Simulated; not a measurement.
# PdS2: a Pd atom hops into a vacancy

Program: an electronic-structure code. Level of theory: DFT LDA, plane waves, PAW, scalar-relativistic, no spin polarisation. These are calculated values, not measurements.

### 1 The structure to begin with

The cell holds 23 atoms (Pd7S16): a = 11.092 Å, b = 5.628 Å, c = 7.650 Å, α = 90.00°, β = 90.00°, γ = 90.00°.

The empty site lies at (5.57, 2.82, 3.84) Å, and Pd10 starts at (2.78, 0.01, 3.82) Å. All atoms were shaken by about 0.02 Å to break the symmetry.

As a file:

```xyz
23
Lattice="11.0923 0.0000 0.0000 0.0000 5.6284 0.0000 0.0000 0.0000 7.6498" Properties=species:S:1:pos:R:3 pbc="T T T"
S     0.6020    0.6594    3.2649
S     2.1908    5.0223    7.0830
S     3.3360    2.2011    4.3753
S     4.9292    3.4310    0.5502
S     4.9524    5.0026    4.4075
S     3.3553    0.6292    0.5939
S     2.1671    3.4242    3.2365
S     0.5513    2.1669    7.0815
Pd    0.0032    0.0180   -0.0066
Pd    2.7840    0.0084    3.8205
Pd    2.7743    2.7972    0.0187
Pd    0.0179    2.8244    3.8361
S     6.1561    0.6450    3.2881
S     7.7340    4.9665    7.0759
S     8.9125    2.2013    4.3829
S    10.4809    3.4345    0.5716
S    10.4944    5.0062    4.3876
S     8.9150    0.6027    0.5820
S     7.6890    3.4806    3.2478
S     6.1332    2.1987    7.0783
Pd    5.5122   -0.0009    0.0103
Pd    8.3366    0.0216    3.8213
Pd    8.3505    2.7905    0.0094
```

### 2 Nudged elastic band

crystal.atoms is the first end and neb.final_atoms the second, which differs in Pd10 alone.

Contents of input.yaml:

```yaml
crystal:
  lattice:
    - [11.09228016, 0.0, 0.0]
    - [0.0, 5.62841799, 0.0]
    - [0.0, 0.0, 7.64981336]
  atoms:
    - { symbol: S, position: [0.05427275, 0.11715364, 0.42678954] }
    - { symbol: S, position: [0.19750493, 0.89231641, 0.92590506] }
    - { symbol: S, position: [0.3007493, 0.39106086, 0.57194767] }
    - { symbol: S, position: [0.44438373, 0.60957938, 0.07191768] }
    - { symbol: S, position: [0.44647416, 0.88880418, 0.57616327] }
    - { symbol: S, position: [0.3024857, 0.11179506, 0.07764035] }
    - { symbol: S, position: [0.19537053, 0.60837971, 0.42307685] }
    - { symbol: S, position: [0.04970392, 0.38499968, 0.92570799] }
    - { symbol: Pd, position: [0.00028704, 0.00319976, -0.00086441] }
    - { symbol: Pd, position: [0.25098829, 0.00149988, 0.49942607] }
    - { symbol: Pd, position: [0.25010715, 0.49697419, 0.00244015] }
    - { symbol: Pd, position: [0.00161106, 0.50181396, 0.50146132] }
    - { symbol: S, position: [0.55499382, 0.11458864, 0.42983371] }
    - { symbol: S, position: [0.69723873, 0.88239603, 0.92498127] }
    - { symbol: S, position: [0.80349065, 0.39110372, 0.57294537] }
    - { symbol: S, position: [0.9448849, 0.61020341, 0.07472453] }
    - { symbol: S, position: [0.94610187, 0.88945644, 0.57355705] }
    - { symbol: S, position: [0.80371321, 0.10707551, 0.07607722] }
    - { symbol: S, position: [0.69318059, 0.61839424, 0.42456484] }
    - { symbol: S, position: [0.55292282, 0.39063875, 0.92529311] }
    - { symbol: Pd, position: [0.49694139, -0.00015277, 0.0013441] }
    - { symbol: Pd, position: [0.75156989, 0.00383708, 0.49953415] }
    - { symbol: Pd, position: [0.75282441, 0.49579361, 0.00122272] }
kpoints:
  mp_grid: { grid: [2, 3, 2] }
magnetization:
  spin_polarized: false
scf:
  occupations: { method: cold, width: 0.15 }
hamiltonian:
  pseudopotentials: { kind: paw }
  xc: lda
basis:
  ecutwfc: 420
neb:
  images: 5
  relax_end_points: true
  climbing: true
  f_tol: 0.05
  max_iterations: 40
  order_check: false
  final_atoms:
    - { symbol: S, position: [0.05427275, 0.11715364, 0.42678954] }
    - { symbol: S, position: [0.19750493, 0.89231641, 0.92590506] }
    - { symbol: S, position: [0.3007493, 0.39106086, 0.57194767] }
    - { symbol: S, position: [0.44438373, 0.60957938, 0.07191768] }
    - { symbol: S, position: [0.44647416, 0.88880418, 0.57616327] }
    - { symbol: S, position: [0.3024857, 0.11179506, 0.07764035] }
    - { symbol: S, position: [0.19537053, 0.60837971, 0.42307685] }
    - { symbol: S, position: [0.04970392, 0.38499968, 0.92570799] }
    - { symbol: Pd, position: [0.00028704, 0.00319976, -0.00086441] }
    - { symbol: Pd, position: [0.50243578, 0.50071275, 0.50244831] }
    - { symbol: Pd, position: [0.25010715, 0.49697419, 0.00244015] }
    - { symbol: Pd, position: [0.00161106, 0.50181396, 0.50146132] }
    - { symbol: S, position: [0.55499382, 0.11458864, 0.42983371] }
    - { symbol: S, position: [0.69723873, 0.88239603, 0.92498127] }
    - { symbol: S, position: [0.80349065, 0.39110372, 0.57294537] }
    - { symbol: S, position: [0.9448849, 0.61020341, 0.07472453] }
    - { symbol: S, position: [0.94610187, 0.88945644, 0.57355705] }
    - { symbol: S, position: [0.80371321, 0.10707551, 0.07607722] }
    - { symbol: S, position: [0.69318059, 0.61839424, 0.42456484] }
    - { symbol: S, position: [0.55292282, 0.39063875, 0.92529311] }
    - { symbol: Pd, position: [0.49694139, -0.00015277, 0.0013441] }
    - { symbol: Pd, position: [0.75156989, 0.00383708, 0.49953415] }
    - { symbol: Pd, position: [0.75282441, 0.49579361, 0.00122272] }
```

Command:

```bash
dft run input.yaml --threads 4 --pin off --max-ram 8192MiB --backend cpu --events-out ev --progress --plain --runs-dir out
```

What time and memory should one allow on 4 threads of Intel Xeon Platinum 8259CL at 2.50GHz (Skylake/Cascade Lake), shared host?

About 42 min, with a peak of 3.4 GiB.
